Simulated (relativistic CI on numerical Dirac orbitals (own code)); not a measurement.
# No LII (No⁵¹⁺): levels and lines

Aim: the low levels of No⁵¹⁺, their labels and the strongest lines; runs with one setting changed show what the result hangs on.

Program: relativistic CI on numerical Dirac orbitals (own code) version 2. Level of theory: Dirac-Coulomb-Breit CI, KLI orbitals optimised for each configuration, model QED (radiative potential, 1s self-energy scaled to tabulated hydrogen-like ionisation energies). These are calculated values, not measurements, unless marked.

## 1. What is computed

| Property | Result |
| --- | --- |
| ion | No⁵¹⁺ (No LII) |
| nuclear charge | 102 |
| electrons | 51 |
| isotope | A = 259 |
| first configuration typed | [Kr] 4d10 4f5 |

Outer shells as boxes (Hund's rule):

first configuration typed
```
[Kr] core
4d [↑↓][↑↓][↑↓][↑↓][↑↓]
4f [↑ ][↑ ][↑ ][↑ ][↑ ][  ][  ]
```

## 2. CI with the chosen configurations

Settings of the run:

```ini
atom No  Z=102  charge=51  electrons=51
nucleus A=259  rms_radius_fm=5.8989
hamiltonian dirac-coulomb  breit=on  qed=on  c_scale=1
orbitals kli  potential=per-configuration
slater_scale 1
correlation none
mixing on
configurations
  [Kr] 4d10 4f5
  [Kr] 4d9 4f6
  [Kr] 4d10 4f4 5s
  [Ar] 3d10 4s2 4p5 4d10 4f6
  [Kr] 4d10 4f4 5p
  [Kr] 4d10 4f3 5s2
  [Ar] 3d10 4s 4p6 4d10 4f6
  [Kr] 4d10 4f3 5s 5p
  [Kr] 4d10 4f4 5d
  [Kr] 4d10 4f3 5p2
  [Kr] 4d10 4f3 5s 5d
  [Ar] 3d10 4p6 4d10 4f7
  [Ar] 3d10 4s2 4p5 4d10 4f4 5s2
end
```

Results of the run (chosen fields of its result record, rounded):

```text
{
  "status": "converged",
  "levels [i, E_cm, J2, conf, term, w_term, jj, w_jj, g, tau_s]": [
    [0, 0, 5, "4s2 4p6 4d10 4f5", "4G*", 0.3496, "4f5/2^5", 0.9599, 0.7498, "-"],
    [1, 165251.33, 7, "4s2 4p6 4d10 4f5", "6H*", 0.4039, "4f5/2^4 4f7/2", 0.9623, 0.9716, 5.684e-06],
    [2, 178496.86, 5, "4s2 4p6 4d10 4f5", "6H*", 0.3134, "4f5/2^4 4f7/2", 0.9402, 0.9065, 6.573e-06],
    [3, 186428.22, 3, "4s2 4p6 4d10 4f5", "4F*", 0.3764, "4f5/2^4 4f7/2", 0.9721, 0.8351, 1.081e-05],
    [4, 203744.08, 1, "4s2 4p6 4d10 4f5", "6F*", 0.3663, "4f5/2^4 4f7/2", 0.9368, -0.06634, 0.003784],
    [5, 210705.94, 15, "4s2 4p6 4d10 4f5", "2L*", 0.2882, "4f5/2^4 4f7/2", 0.9795, 0.9881, "-"],
    [6, 218238.32, 9, "4s2 4p6 4d10 4f5", "6H*", 0.2283, "4f5/2^4 4f7/2", 0.9025, 1.002, 0.0002694],
    [7, 231740.59, 11, "4s2 4p6 4d10 4f5", "4I*", 0.2084, "4f5/2^4 4f7/2", 0.9302, 0.9978, 0.02268],
    [8, 237485.98, 13, "4s2 4p6 4d10 4f5", "2K*", 0.2168, "4f5/2^4 4f7/2", 0.9233, 0.9899, 0.00557],
    [9, 251556.51, 7, "4s2 4p6 4d10 4f5", "6F*", 0.1831, "4f5/2^4 4f7/2", 0.8323, 1.07, 5.879e-05],
    [10, 276136.16, 9, "4s2 4p6 4d10 4f5", "2G*", 0.1698, "4f5/2^4 4f7/2", 0.8443, 1.077, 0.0001976],
    [11, 296213.11, 5, "4s2 4p6 4d10 4f5", "4P*", 0.1789, "4f5/2^4 4f7/2", 0.8683, 1.25, 3.173e-05],
    [12, 306196.12, 11, "4s2 4p6 4d10 4f5", "4G*", 0.2369, "4f5/2^4 4f7/2", 0.8364, 1.106, 0.0003814],
    [13, 319382.23, 3, "4s2 4p6 4d10 4f5", "4P*", 0.2653, "4f5/2^4 4f7/2", 0.9324, 1.498, 0.0001836],
    [14, 365375.83, 9, "4s2 4p6 4d10 4f5", "6H*", 0.3461, "4f5/2^3 4f7/2^2", 0.908, 1.026, 2.963e-06],
    [15, 373928.21, 5, "4s2 4p6 4d10 4f5", "6F*", 0.3325, "4f5/2^3 4f7/2^2", 0.9447, 0.9106, 2.657e-06],
    [16, 381376.31, 15, "4s2 4p6 4d10 4f5", "4M*", 0.3503, "4f5/2^3 4f7/2^2", 0.973, 1.055, 6.376e-06],
    [17, 386019.26, 3, "4s2 4p6 4d10 4f5", "4F*", 0.4699, "4f5/2^3 4f7/2^2", 0.9614, 0.7582, 4.088e-06],
    [18, 386332.1, 11, "4s2 4p6 4d10 4f5", "6H*", 0.4075, "4f5/2^3 4f7/2^2", 0.88, 1.039, 5.877e-06],
    [19, 389641.83, 7, "4s2 4p6 4d10 4f5", "2G*", 0.2206, "4f5/2^3 4f7/2^2", 0.8543, 1.041, 3.662e-06],
    [20, 391400.65, 1, "4s2 4p6 4d10 4f5", "2P*", 0.5087, "4f5/2^3 4f7/2^2", 0.9283, 0.2014, 3.995e-06],
    [21, 393173.85, 13, "4s2 4p6 4d10 4f5", "4L*", 0.32, "4f5/2^3 4f7/2^2", 0.911, 1.046, 7.115e-06],
    [22, 398425.28, 17, "4s2 4p6 4d10 4f5", "4M*", 0.5255, "4f5/2^3 4f7/2^2", 0.9912, 1.015, 8.564e-06],
    [23, 409924.06, 7, "4s2 4p6 4d10 4f5", "4D*", 0.2125, "4f5/2^4 4f7/2", 0.6019, 1.215, 1.883e-05],
    [24, 415986.37, 5, "4s2 4p6 4d10 4f5", "2D*", 0.173, "4f5/2^3 4f7/2^2", 0.8455, 1.141, 4.461e-06],
    "... 375 more rows left out ..."
  ],
  "lines, the strongest and those to the lowest levels [upper, lower, type, S_au, A_per_s, branching]": [
    [1, 0, "M1", 11.56, 1.759e+05, 1],
    [2, 0, "M1", 5.95, 1.521e+05, 0.9998],
    [3, 0, "M1", 2.116, 9.245e+04, 0.9998],
    [6, 1, "M1", 9.224, 3701, 0.9972],
    [9, 0, "M1", 0.09642, 5175, 0.3042],
    [9, 1, "M1", 1.932, 4188, 0.2462],
    [9, 2, "M1", 5.733, 7539, 0.4432],
    [10, 1, "M1", 1.093, 4018, 0.794],
    [11, 0, "M1", 0.1488, 1.739e+04, 0.5519],
    [14, 1, "M1", 14.22, 3.075e+05, 0.9111],
    [15, 1, "M1", 2.925, 1.195e+05, 0.3175],
    [15, 2, "M1", 4.634, 1.555e+05, 0.4131],
    [17, 2, "M1", 0.3276, 1.974e+04, 0.0807],
    [19, 1, "M1", 1.593, 6.068e+04, 0.2222],
    [19, 2, "M1", 5.681, 1.803e+05, 0.6603],
    [23, 0, "M1", 0.02556, 5936, 0.1118],
    [24, 2, "M1", 2.183, 1.314e+05, 0.5863],
    [30, 1, "M1", 0.08069, 4125, 0.04388]
  ],
  "n_levels_all": 9793,
  "total_energy [Ha]": -34904.737861,
  "configurations [conf, odd, states, E_av_cm, breit_Ha, qed_Ha, corr_Ha]": [
    ["4s2 4p6 4d10 4f5", 1, 2002, 685334, 54.16, 39.57, "-"],
    ["4s2 4p6 4d9 4f6", 0, 30030, 4.11271e+06, 54.08, 39.57, "-"],
    ["4s2 4p6 4d10 4f4 5s", 0, 2002, 4.82664e+06, 54.22, 39.65, "-"],
    ["4s2 4p5 4d10 4f6", 1, 18018, 8.35357e+06, 53.95, 39.53, "-"],
    ["4s2 4p6 4d10 4f4 5p", 1, 6006, 6.57882e+06, 54.22, 39.59, "-"],
    ["4s2 4p6 4d10 4f3 5s2", 1, 364, 9.11082e+06, 54.28, 39.73, "-"],
    ["4s 4p6 4d10 4f6", 0, 6006, 1.2545e+07, 53.97, 39.39, "-"],
    ["4s2 4p6 4d10 4f3 5s 5p", 0, 4368, 1.0827e+07, 54.29, 39.67, "-"],
    ["4s2 4p6 4d10 4f4 5d", 0, 10010, 8.38826e+06, 54.17, 39.58, "-"],
    ["4s2 4p6 4d10 4f3 5p2", 1, 5460, 1.26175e+07, 54.29, 39.61, "-"],
    ["4s2 4p6 4d10 4f3 5s 5d", 1, 7280, 1.26655e+07, 54.24, 39.66, "-"],
    ["4p6 4d10 4f7", 1, 3432, 2.44394e+07, 53.78, 39.21, "-"],
    ["4s2 4p5 4d10 4f4 5s2", 1, 6006, 1.67309e+07, 54.07, 39.69, "-"]
  ],
  "radial 4s2 4p6 4d10 4f5 [Ha, bohr]": {"<r^-3>(4f)": 144.5, "<r^1>(4f)": 0.26124, "<r^2>(4f)": 0.077454, "<r^4>(4f)": 0.0094607, "<r^6>(4f)": 0.0016788, "F2(4f,4f)": 1.8577, "F4(4f,4f)": 1.219, "F6(4f,4f)": 0.89419, "zeta(4f)": 0.26967},
  "radial 4s2 4p6 4d9 4f6 [Ha, bohr]": {"<r^-3>(4d)": 634.14, "<r^1>(4d)": 0.28208, "<r^2>(4d)": 0.091192, "<r^4>(4d)": 0.012249, "zeta(4d)": 1.2735, "<r^-3>(4f)": 144.13, "<r^1>(4f)": 0.26154, "<r^2>(4f)": 0.077638, "<r^4>(4f)": 0.0095075, "<r^6>(4f)": 0.0016915, "F2(4f,4f)": 1.8551, "F4(4f,4f)": 1.2173, "F6(4f,4f)": 0.89287, "F2(4d,4f)": 1.6252, "F4(4d,4f)": 1.0538, "G1(4d,4f)": 1.6241, "G3(4d,4f)": 1.1316, "G5(4d,4f)": 0.83487, "zeta(4f)": 0.26804},
  "ionisation_energy [eV]": 2842.2
}
```

Run time: 14 s. Hardware: 1 thread, shared host.

The same levels in spectroscopic notation (° marks odd parity):

| level | energy (cm⁻¹) | LS purity (%) | jj purity (%) | radiative lifetime (s) |
| --- | --- | --- | --- | --- |
| 4f5 [4f5/2^5] J=5/2° | 0.0 | 35 | 96 | - |
| 4f5 [4f5/2^4 4f7/2] J=7/2° | 165251 | 40 | 96 | 5.7e-06 |
| 4f5 [4f5/2^4 4f7/2] J=5/2° | 178497 | 31 | 94 | 6.6e-06 |
| 4f5 [4f5/2^4 4f7/2] J=3/2° | 186428 | 38 | 97 | 1.1e-05 |
| 4f5 [4f5/2^4 4f7/2] J=1/2° | 203744 | 37 | 94 | 0.0038 |
| 4f5 [4f5/2^4 4f7/2] J=15/2° | 210706 | 29 | 98 | - |
| 4f5 [4f5/2^4 4f7/2] J=9/2° | 218238 | 23 | 90 | 0.00027 |
| 4f5 [4f5/2^4 4f7/2] J=11/2° | 231741 | 21 | 93 | 0.023 |
| 4f5 [4f5/2^4 4f7/2] J=13/2° | 237486 | 22 | 92 | 0.0056 |
| 4f5 [4f5/2^4 4f7/2] J=7/2° (ii) | 251557 | 18 | 83 | 5.9e-05 |
| 4f5 [4f5/2^4 4f7/2] J=9/2° (ii) | 276136 | 17 | 84 | 0.0002 |
| 4f5 [4f5/2^4 4f7/2] J=5/2° (ii) | 296213 | 18 | 87 | 3.2e-05 |
| 4f5 [4f5/2^4 4f7/2] J=11/2° (ii) | 306196 | 24 | 84 | 0.00038 |
| 4f5 [4f5/2^4 4f7/2] J=3/2° (ii) | 319382 | 27 | 93 | 0.00018 |

Where the configurations lie:

```
configuration  levels among the lowest 60  parity  lowest (cm⁻¹)  highest (cm⁻¹)
          4f5                          60     odd            0.0          586772
```

The strongest allowed lines among the lowest 400 of 9793 levels, ranked by gA:

```
                                          upper                       lower  wavelength (nm)   A (1/s)
 4d9 4f6 [4d5/2^5 4f5/2^4 4f7/2^2] J=7/2 (xvii)        4f5 [4f5/2^5] J=5/2°            2.886  2.32e+12
        4d9 4f6 [4d5/2^5 4f5/2^3 4f7/2^3] J=7/2        4f5 [4f5/2^5] J=5/2°            2.884   1.3e+12
     4d9 4f6 [4d5/2^5 4f5/2^5 4f7/2] J=3/2 (iv)        4f5 [4f5/2^5] J=5/2°            3.005  1.34e+12
   4d9 4f6 [4d5/2^5 4f5/2^4 4f7/2^2] J=7/2 (xv)        4f5 [4f5/2^5] J=5/2°            2.900  5.94e+11
  4d9 4f6 [4d5/2^5 4f5/2^4 4f7/2^2] J=9/2 (xix)  4f5 [4f5/2^4 4f7/2] J=7/2°            3.026  4.27e+11
   4d9 4f6 [4d5/2^5 4f5/2^3 4f7/2^3] J=5/2 (ii)        4f5 [4f5/2^5] J=5/2°            2.860  6.62e+11
4d9 4f6 [4d5/2^5 4f5/2^4 4f7/2^2] J=7/2 (xviii)        4f5 [4f5/2^5] J=5/2°            2.878  4.57e+11
  4d9 4f6 [4d5/2^5 4f5/2^4 4f7/2^2] J=7/2 (xvi)        4f5 [4f5/2^5] J=5/2°            2.897  2.93e+11
 4d9 4f6 [4d5/2^5 4f5/2^3 4f7/2^3] J=11/2 (iii)  4f5 [4f5/2^4 4f7/2] J=9/2°            3.051  1.85e+11
  4d9 4f6 [4d5/2^5 4f5/2^4 4f7/2^2] J=5/2 (xvi)        4f5 [4f5/2^5] J=5/2°            2.870  3.38e+11
```

[end of part 1 of 2]
